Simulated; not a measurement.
# NaGe2F6 (element-swapped structure): how the settings move a single-point run, part 2 of 2

Question: which choices in the input matter for NaGe2F6 (element-swapped structure)?

Reference level DFT r2SCAN, plane waves, PAW, scalar-relativistic, no spin polarisation. The steps go on from the part before.

## (5) Changed: occupations.method tetrahedron_uncorrected, chi_scale 0.0, pseudopotentials.kind nc

Contents of input.yaml:

```yaml
crystal:
  lattice:
    - [5.179667, 0.0, 0.0]
    - [-2.589833, 4.485727, 0.0]
    - [0.0, 0.0, 4.846837]
  atoms:
    - { symbol: F, position: [0.333, 0.0, 0.24] }
    - { symbol: F, position: [0.0, 0.333, 0.24] }
    - { symbol: F, position: [0.667, 0.667, 0.24] }
    - { symbol: F, position: [0.0, 0.667, 0.76] }
    - { symbol: F, position: [0.667, 0.0, 0.76] }
    - { symbol: F, position: [0.333, 0.333, 0.76] }
    - { symbol: Ge, position: [0.3333, 0.6667, 0.5] }
    - { symbol: Ge, position: [0.6667, 0.3333, 0.5] }
    - { symbol: Na, position: [0.0, 0.0, 0.0] }
  symmetry: { tolerance: 0.0003 }
kpoints:
  mp_grid: { grid: [4, 4, 4], shift: [0, 0, 0] }
magnetization:
  spin_polarized: false
scf:
  occupations: { method: tetrahedron_uncorrected }
  initial_density: { chi_scale: 0.0 }
hamiltonian:
  pseudopotentials: { kind: nc }
  xc: r2scan
basis:
  ecutwfc: 500
output:
  forces: true
  stress: true
  eigenvalues: true
  write_density: true
  write_potential: true
  elf: true
  volumetric_format: npy
```

On the command line:

```bash
> dft run input.yaml --threads 1 --pin off --max-ram 2560MiB --backend cpu --events-out ev --progress --plain --runs-dir out
```

What it wrote:

```text
Warning: the atoms were moved onto the symmetric positions of the space group found under crystal.symmetry.tolerance 3.0e-4 (fractional; no operation is sought that the atoms, as they stand in a round, miss by more than twice it, and no atom is moved by as much as it), and the run uses the moved positions. Before a round's move an operation carried an atom to 5.18e-4 Å from where it should land, the largest such distance. Atom 6 (counting from 0) moved farthest, by 2.99e-4 Å; the longest move in fractions of the cell, of whichever atom, is 0.15 of the tolerance, in 1 round. To run the atoms as typed, lower crystal.symmetry.tolerance until the operations that they miss are no longer found, or set crystal.symmetry.detect: false (a key that needs symmetry detection or time reversal refuses this as the deck is read). The positions used, in the order of the run's atom list: position: [0.333, 0.0, 0.24]; position: [0.0, 0.333, 0.24]; position: [0.667, 0.667, 0.24]; position: [0.0, 0.667, 0.76]; position: [0.667, 0.0, 0.76]; position: [0.333, 0.333, 0.76]; position: [0.3333333333333333, 0.6666666666666667, 0.5]; position: [0.6666666666666667, 0.3333333333333333, 0.5]; position: [0.0, 0.0, 0.0]; The lattice was moved too: crystal.lattice misses the space group found at crystal.symmetry.tolerance 3.0e-4 in a digit that the deck types, which is why this is a warning: making the lattice exact moves one of its numbers by a whole unit of that number's last typed decimal, or more. The operation that it misses by the most changes a squared length by the fraction 1.58e-6. The run uses the lattice that is a stretch of the typed one, with no rotation, onto the one that keeps every operation to a double's rounding (on a very oblique basis the stretch itself rounds by more); the deck's lattice vector that moved farthest moved by 2.21e-6 Å. To run the lattice as typed, set crystal.symmetry.tolerance under 2.22e-7, the least fraction by which an operation that the lattice misses changes a squared length (the same key also sets how far an atom may lie from its image, so lowering it can lose operations that the atoms keep only within it), or set crystal.symmetry.detect: false, as for the atoms. crystal.lattice made exact, in Å and degrees: [[5.1796691909616435, -2.8867513455643616e-7, 0.0], [-2.589834345480822, 4.485725246909942, 0.0], [0.0, 0.0, 4.846837]]. Pasted over the deck's crystal.lattice, beside positions in fractional coordinates, it runs the same cell (given as lengths and angles, that cell in the form's own orientation, a rigid turn of the misfit's size from the one run here, for which a checkpoint.post_process_only pass over this run's state can be refused: where this run relaxes nothing, give such a pass this deck's own crystal.lattice, as typed; behind a relaxation, as crystal.lattice, the state's own cell, identity.cell in its checkpoint.json), and a matrix so pasted ends this notice, except on a very skew basis of the lattice, where the rounding of the pasted numbers themselves can read as a misfit: the cell is then moved again, and that move is told again. The lattice as run is in this notice's lattice.as_run_ang field (Run.prep()["deck_notices"] in Python, the deck_notice line of an events file, deck_notices of dft run --dry-run=json, or deck_notices in record.json in the deck's checkpoint.write directory).
Warning: basis.ecutwfc = 500 eV is below the records' recommended 1250 eV, and the density's cutoff is lower with it unless basis.ecutrho_ratio is high enough to keep the records' density cutoff: compare with a run at a higher cutoff
Warning: RAYON_NUM_THREADS=1 ignored (pool sized by the plan → 1); use --threads N
band count auto-derived: 50 (N_el = 79.0; filled up to band 40; 49 by the electrons, moments and atoms)
Engine: dft, x86_64-unknown-linux-gnu
Pseudopotentials: kind: nc
Pseudopotential: F, nc, valence charge 7, recommended cutoff 1250 eV (normal), F.nc.paw
Pseudopotential: Ge, nc, valence charge 14, recommended cutoff 1230 eV (normal), Ge.nc.paw
Pseudopotential: Na, nc, valence charge 9, recommended cutoff 1250 eV (normal), Na.nc.paw
Functional definition: r2SCAN
  parameter k0 = 0.174
  parameter k1 = 0.065
  parameter a1 = 4.9479
  exchange = r2scan_x(k0 = k0, k1 = k1, a1 = a1)
  correlation = r2scan_c
Crystal: 9 atoms, lattice volume = 112.614 Å³
Basis set: ecut = 500 eV, 2849 PW (Γ), exchange–correlation on 160×160×144 points (64 copies of the dense FFT grid, shifted against one another)
Bands: 50, of which v1, the nominal top of the filled ones, is band 40 counted from 1 (39 counted from 0)
Symmetry: 12 space group operations
Space group: P-31m (ITA 162), of the structure as read, at distance tolerance 1.4e-3 Å
k-points: 13 of 64
Non-local potential: F, projectors of the file, l = 0: 2, l = 1: 2, l = 2: 1
Non-local potential: Ge, projectors of the file, l = 0: 3, l = 1: 3, l = 2: 2, l = 3: 1
Non-local potential: Na, projectors of the file, l = 0: 2, l = 1: 2, l = 2: 1
Initial density: superposition of atomic densities (chi_scale 0, normalization cell)
Initial wavefunctions: pseudopotential atomic-orbital guess
Functional: x = r2scan, c = r2scan; τ floored in thin density (d = 2e-4 eV/Å³)
SCF iter   1: F=—  HF=-9523.388302 eV  |F-HF|=—  |Δ(HF+E_count)|=         —  Δρ=5.33e-1  dr2=8.28e1  dr2_τ=1.91e3  ethr=3.10e-3  ⟨swp⟩=12.8  Hψ=4622  notcnv=0  defer=4
preconditioner: auto → Kerker (q_TF=auto, 2.572 Å⁻¹)  [metal: no gap  n_scr=26 (ndim 8)  ℏωp=30.7 eV  f_vac=0.051]
SCF iter   2: F=—  HF=-9492.526932 eV  |F-HF|=—  |Δ(HF+E_count)|=    3.09e1  Δρ=2.64e-1  dr2=2.09e1  dr2_τ=3.09e1  ethr=3.10e-3  ⟨swp⟩=6.1  Hψ=1848  notcnv=0  defer=58
SCF iter   3: F=—  HF=-9486.230253 eV  |F-HF|=—  |Δ(HF+E_count)|=    6.30e0  Δρ=1.93e-2  dr2=4.49e-1  dr2_τ=3.56e-1  ethr=3.10e-3  ⟨swp⟩=6.1  Hψ=1830  notcnv=0  defer=56
SCF iter   4: F=—  HF=-9486.163368 eV  |F-HF|=—  |Δ(HF+E_count)|=   6.69e-2  Δρ=7.87e-3  dr2=1.36e-1  dr2_τ=1.15e-1  ethr=5.68e-4  ⟨swp⟩=5.2  Hψ=1594  notcnv=0  defer=51
SCF iter   5: F=—  HF=-9486.128643 eV  |F-HF|=—  |Δ(HF+E_count)|=   3.47e-2  Δρ=3.13e-3  dr2=2.56e-2  dr2_τ=1.63e-2  ethr=1.72e-4  ⟨swp⟩=4.8  Hψ=1166  notcnv=0  defer=51
SCF iter   6: F=—  HF=-9486.120355 eV  |F-HF|=—  |Δ(HF+E_count)|=   8.29e-3  Δρ=1.28e-3  dr2=1.89e-3  dr2_τ=2.68e-3  ethr=3.24e-5  ⟨swp⟩=4.9  Hψ=1430  notcnv=0  defer=51
SCF iter   7: F=—  HF=-9486.120527 eV  |F-HF|=—  |Δ(HF+E_count)|=   1.72e-4  Δρ=3.27e-4  dr2=8.15e-5  dr2_τ=1.51e-4  ethr=2.39e-6  ⟨swp⟩=4.9  Hψ=1539  notcnv=0  defer=51
SCF iter   8: F=—  HF=-9486.120533 eV  |F-HF|=—  |Δ(HF+E_count)|=   5.86e-6  Δρ=7.69e-5  dr2=7.90e-6  dr2_τ=4.69e-6  ethr=1.03e-7  ⟨swp⟩=4.7  Hψ=1530  notcnv=0  defer=51
SCF iter   9: F=—  HF=-9486.120533 eV  |F-HF|=—  |Δ(HF+E_count)|=   3.49e-7  Δρ=2.72e-5  dr2=1.05e-6  dr2_τ=5.68e-7  ethr=1.00e-8  ⟨swp⟩=5.1  Hψ=1450  notcnv=0  defer=51
SCF iter  10: F=-9486.120533 eV  HF=-9486.120533 eV  |F-HF|=2.83e-8  |Δ(HF+E_count)|=   1.38e-7  Δρ=7.01e-6  dr2=8.89e-8  dr2_τ=2.43e-8  ethr=1.27e-10  ⟨swp⟩=22.0  Hψ=7555  notcnv=0
SCF 1 converged in 10 iterations: F = -9486.120533 eV  dr2 = 8.89e-8
SCF converged after 10 iterations
Free energy (F): -9486.120533 eV
Harris-Foulkes:  -9486.120533 eV  (|F-HF|=2.83e-8)
Internal energy: -9486.113892 eV  (E = F + TS)
E sigma→0 (E₀):  -9486.120533 eV
Entropy (-TS):   -0.006642 eV (-0.738 meV/atom)
Fermi energy:    4.395634 eV
--- Per-component energies (eV) ---
  E_band       = -833.926445
  E_kinetic    = 6661.832464
  E_local      = -8027.385528  (includes V_loc(G=0)·N_el)
  E_nonlocal   = -3223.223958
  E_hartree    = 2887.665687
  E_xc         = -1694.301817
  E_vxc        = -2201.769798  (∫ρ·V_xc dr)
  E_vtau       = 181.294203  (kinetic-family band-sum trace: ∫τ·v_τ [+ j·A + Jᵃ·Aᵃ] dr)
  E_ewald      = -6090.700740
  E_smearing   = -0.006642  (= −TS)
  E_closure    = -0.000000  (closes the sum)
  Σ components = -9486.120533   (vs F -9486.120533, Δ=0.00e0)
--- Forces (eV/Å), atoms counted from 1 ---
  atom   1  F      1.22034053    -0.00000007     1.99658940
  atom   2  F     -0.61017021     1.05684593     1.99658940
  atom   3  F     -0.61017032    -1.05684587     1.99658940
  atom   4  F      0.61017021    -1.05684593    -1.99658940
  atom   5  F     -1.22034053     0.00000007    -1.99658940
  atom   6  F      0.61017032     1.05684587    -1.99658940
  atom   7  Ge     0.00000000    -0.00000000     0.00000000
  atom   8  Ge    -0.00000000     0.00000000     0.00000000
  atom   9  Na    -0.00000000     0.00000000     0.00000000
  max |Σ_I F_I| component: 2.22e-16 eV/Å
--- Stress (GPa, compression-positive) ---
       -1.410745      -0.000000       0.000000
        0.000000      -1.410745      -0.000000
        0.000000      -0.000000     -11.910655
  P = ⅓ Tr σ = -4.9107 GPa (-49.107 kbar)
--- Band table (eV; the first three rows and the last of 13) ---
  k-point 0: bands = ["-50.4263", "-21.2968", "-21.2968", "-21.0966", "-20.9916", "-20.8525", "-20.8525", "-20.6952", "-20.6952", "-20.5211", "-20.0537", "-20.0537", "-19.8941", "-19.8941", "-19.4010", "-19.4010", "-19.3925", "-15.7920", "-15.7920", "-15.6842", "-4.9638", "-4.2160", "-0.5859", "-0.5859", "-0.1946", "0.2732", "0.2732", "0.4582", "0.5375", "0.7752", "0.7752", "0.7925", "0.7925", "1.5861", "1.5861", "1.5991", "1.5991", "1.7377", "3.1204", "4.5142", "10.6163", "10.9032", "10.9032", "12.8316", "12.8316", "13.8930", "13.9327", "17.1723", "18.0964", "19.4821"]
  k-point 1: bands = ["-50.4262", "-20.9855", "-20.9855", "-20.9513", "-20.9187", "-20.9187", "-20.6527", "-20.5610", "-20.5448", "-20.5448", "-20.3307", "-20.1093", "-20.1093", "-19.9985", "-19.9985", "-19.5656", "-19.5656", "-15.8200", "-15.7594", "-15.7594", "-4.8568", "-4.1579", "-0.8676", "-0.8676", "-0.3736", "-0.0016", "-0.0016", "0.2682", "0.6023", "0.8372", "0.8372", "1.0958", "1.0958", "1.5017", "1.5450", "1.5450", "1.8269", "1.8269", "3.7532", "4.6062", "10.0959", "10.7739", "10.7739", "12.8325", "12.8325", "13.6218", "14.7231", "17.5177", "18.8762", "19.4394"]
  k-point 2: bands = ["-50.4261", "-20.9938", "-20.9938", "-20.9568", "-20.9568", "-20.8959", "-20.6892", "-20.6297", "-20.5970", "-20.5970", "-20.2812", "-20.2812", "-20.0585", "-19.9873", "-19.9873", "-19.5592", "-19.5592", "-15.8037", "-15.8037", "-15.7426", "-4.7604", "-4.0980", "-1.0164", "-1.0164", "-0.6153", "-0.1580", "-0.1580", "-0.1437", "0.8640", "1.0148", "1.0181", "1.0181", "1.2940", "1.2940", "1.5652", "1.5652", "1.9643", "1.9643", "4.2412", "4.6899", "9.6494", "10.6992", "10.6992", "12.7909", "12.7909", "13.6145", "15.5507", "18.0350", "19.2706", "19.2706"]
  k-point 12: bands = ["-50.4263", "-21.3485", "-21.1912", "-20.9586", "-20.7417", "-20.6510", "-20.5318", "-20.5192", "-20.4961", "-20.4406", "-20.4232", "-20.1922", "-20.0881", "-19.8496", "-19.7478", "-19.6570", "-19.6366", "-15.8053", "-15.7925", "-15.6914", "-4.6818", "-4.4964", "-1.1277", "-0.8975", "-0.4260", "0.1010", "0.1224", "0.4609", "0.6938", "1.0039", "1.0749", "1.1416", "1.2006", "1.3071", "1.4000", "1.4113", "1.8624", "1.8783", "4.3430", "4.4750", "9.7680", "10.8196", "11.1384", "12.3707", "12.7918", "14.2065", "16.3750", "17.3681", "17.4323", "17.7919"]
```

It took 13 s on 1 thread of Intel Xeon 6975P-C (Granite Rapids), shared host; peak memory 0.63 GiB.

A change of potentials puts the total energy on another scale; the pressure goes from 4.5 to -4.9 GPa and the largest force goes from 1.36 to 2.34 eV/Å. The smearing changed too. The cutoff is far under what these potentials recommend, so these values carry a basis error that can be large.

## (6) Changing settings: chi_scale 0.3

Contents of input.yaml:

```yaml
crystal:
  lattice:
    - [5.179667, 0.0, 0.0]
    - [-2.589833, 4.485727, 0.0]
    - [0.0, 0.0, 4.846837]
  atoms:
    - { symbol: F, position: [0.333, 0.0, 0.24] }
    - { symbol: F, position: [0.0, 0.333, 0.24] }
    - { symbol: F, position: [0.667, 0.667, 0.24] }
    - { symbol: F, position: [0.0, 0.667, 0.76] }
    - { symbol: F, position: [0.667, 0.0, 0.76] }
    - { symbol: F, position: [0.333, 0.333, 0.76] }
    - { symbol: Ge, position: [0.3333, 0.6667, 0.5] }
    - { symbol: Ge, position: [0.6667, 0.3333, 0.5] }
    - { symbol: Na, position: [0.0, 0.0, 0.0] }
  symmetry: { tolerance: 0.0003 }
kpoints:
  mp_grid: { grid: [4, 4, 4], shift: [0, 0, 0] }
magnetization:
  spin_polarized: false
scf:
  occupations: { method: fermi_dirac }
  initial_density: { chi_scale: 0.3 }
hamiltonian:
  pseudopotentials: { kind: paw }
  xc: r2scan
basis:
  ecutwfc: 500
output:
  forces: true
  stress: true
  eigenvalues: true
  write_density: true
  write_potential: true
  elf: true
  volumetric_format: npy
```

On the command line:

```bash
> dft run input.yaml --threads 1 --pin off --max-ram 2560MiB --backend cpu --events-out ev --progress --plain --runs-dir out
```

What it wrote (excerpt; [...] marks lines left out):

```text
Warning: the atoms were moved onto the symmetric positions of the space group found under crystal.symmetry.tolerance 3.0e-4 (fractional; no operation is sought that the atoms, as they stand in a round, miss by more than twice it, and no atom is moved by as much as it), and the run uses [...]
Warning: RAYON_NUM_THREADS=1 ignored (pool sized by the plan → 1); use --threads N
[...]
Pseudopotentials: kind: paw
Pseudopotential: F, paw, valence charge 7, recommended cutoff 500 eV (meta_gga), F.paw
Pseudopotential: Ge, paw, valence charge 14, recommended cutoff 500 eV (meta_gga), Ge.paw
Pseudopotential: Na, paw, valence charge 9, recommended cutoff 500 eV (meta_gga), Na.paw
Functional definition: r2SCAN
[...]
Crystal: 9 atoms, lattice volume = 112.614 Å³
Basis set: ecut = 500 eV, 2849 PW (Γ), exchange–correlation on 160×160×144 points (64 copies of the dense FFT grid, shifted against one another)
Bands: 49, of which v1, the nominal top of the filled ones, is band 40 counted from 1 (39 counted from 0)
Symmetry: 12 space group operations
[...]
SCF iter  10: F=-14954.227331 eV  HF=-14954.227331 eV  |F-HF|=2.37e-9  |Δ(HF+E_count)|=   1.28e-7  Δρ=3.81e-6  dr2=8.14e-9  dr2_τ=1.19e-9  ethr=1.27e-10  ⟨swp⟩=15.1  Hψ=4671  notcnv=0
[...]
SCF converged after 10 iterations
Free energy (F): -14954.227331 eV
[...]
E sigma→0 (E₀):  -14954.175242 eV
Entropy (-TS):   -0.104179 eV (-11.575 meV/atom)
Fermi energy:    5.062962 eV
[...]
--- Forces (eV/Å), atoms counted from 1 ---
  atom   1  F      0.84063156    -0.00000005     1.06492570
  atom   2  F     -0.42031574     0.72800831     1.06492570
  atom   3  F     -0.42031582    -0.72800826     1.06492570
  atom   4  F      0.42031574    -0.72800831    -1.06492570
  atom   5  F     -0.84063156     0.00000005    -1.06492570
  atom   6  F      0.42031582     0.72800826    -1.06492570
  atom   7  Ge     0.00000000    -0.00000000     0.00000000
  atom   8  Ge     0.00000000     0.00000000     0.00000000
[...]
--- Stress (GPa, compression-positive) ---
        6.825165       0.000000       0.000000
       -0.000000       6.825165      -0.000000
        0.000000      -0.000000      -0.295004
  P = ⅓ Tr σ = 4.4518 GPa (44.518 kbar)
--- Band table (eV; the first three rows and the last of 13) ---
[...]
```

Run time: 13 s. Hardware: 1 thread of Intel Xeon 6975P-C (Granite Rapids), shared host; peak memory 0.68 GiB.

With the changed start the energy agrees within 0.5 meV/atom. Cost: 10 SCF cycles against 8.

## (7) Side by side

What follows sums up all 2 parts.

```
                                                                                   run     ending       energy change  pressure (GPa)  gap (eV)  force (eV/Å)  cycles   time
                                                                             reference  converged                   0             4.5      0.00          1.36       8   11 s
                                                        1: pseudopotentials.source jth  converged      not comparable             5.1      0.00          1.35       9  8.5 s
              2: occupations.method gaussian, occupations.width 0.005, accuracy medium  converged  0.0 meV/atom (σ→0)             4.3      0.00          1.37      10   10 s
3: occupations.method tetrahedron_uncorrected, chi_scale 0.0, pseudopotentials.kind nc  converged      not comparable            -4.9      0.00          2.34      10   13 s
                                                                      4: chi_scale 0.3  converged        0.0 meV/atom             4.5      0.00          1.36      10   13 s
```

Times don't compare one to one where runs were asked for different outputs or read a saved state (see the inputs); cycles may leave out searches for a lower state.

Residual by cycle in the longest SCF loop of each run; runs are numbered as in the table. The quantity is the density residual dr2, in eV.

```
cycle  reference   run 1    run 2    run 3   run 4
    1     0.0841    13.8   0.0907     82.8     464
    2     0.0377    2.53    0.091     20.9    26.2
    3     0.0173    1.66    0.066    0.449    8.69
    4    0.00358   0.415   0.0524    0.136    3.17
    5     1.0e-4  0.0316   0.0237   0.0256   0.463
    6     3.0e-6  6.6e-4  0.00448  0.00189  0.0722
    7     4.2e-8  8.1e-6   1.7e-4   8.2e-5  5.8e-4
    8     2.4e-9  5.5e-7   1.3e-5   7.9e-6  1.8e-5
    9          -  1.0e-8   3.7e-7   1.0e-6  1.0e-7
   10          -       -   2.1e-8   8.9e-8  8.1e-9
```

**Reading.** Of the converged runs whose energies compare with the reference's, none moves it noticeably. Runs 1 and 3 ran under the cutoff that the potentials recommend, as the log warns, so basis error is mixed into their values, and swamps them where the cutoff is far short.

Caveats on the reference run: it is run without spin, though an odd electron count or open d shells could carry moments; its mesh is coarse for a cell with so small a gap or none; the structure is made up and not relaxed.
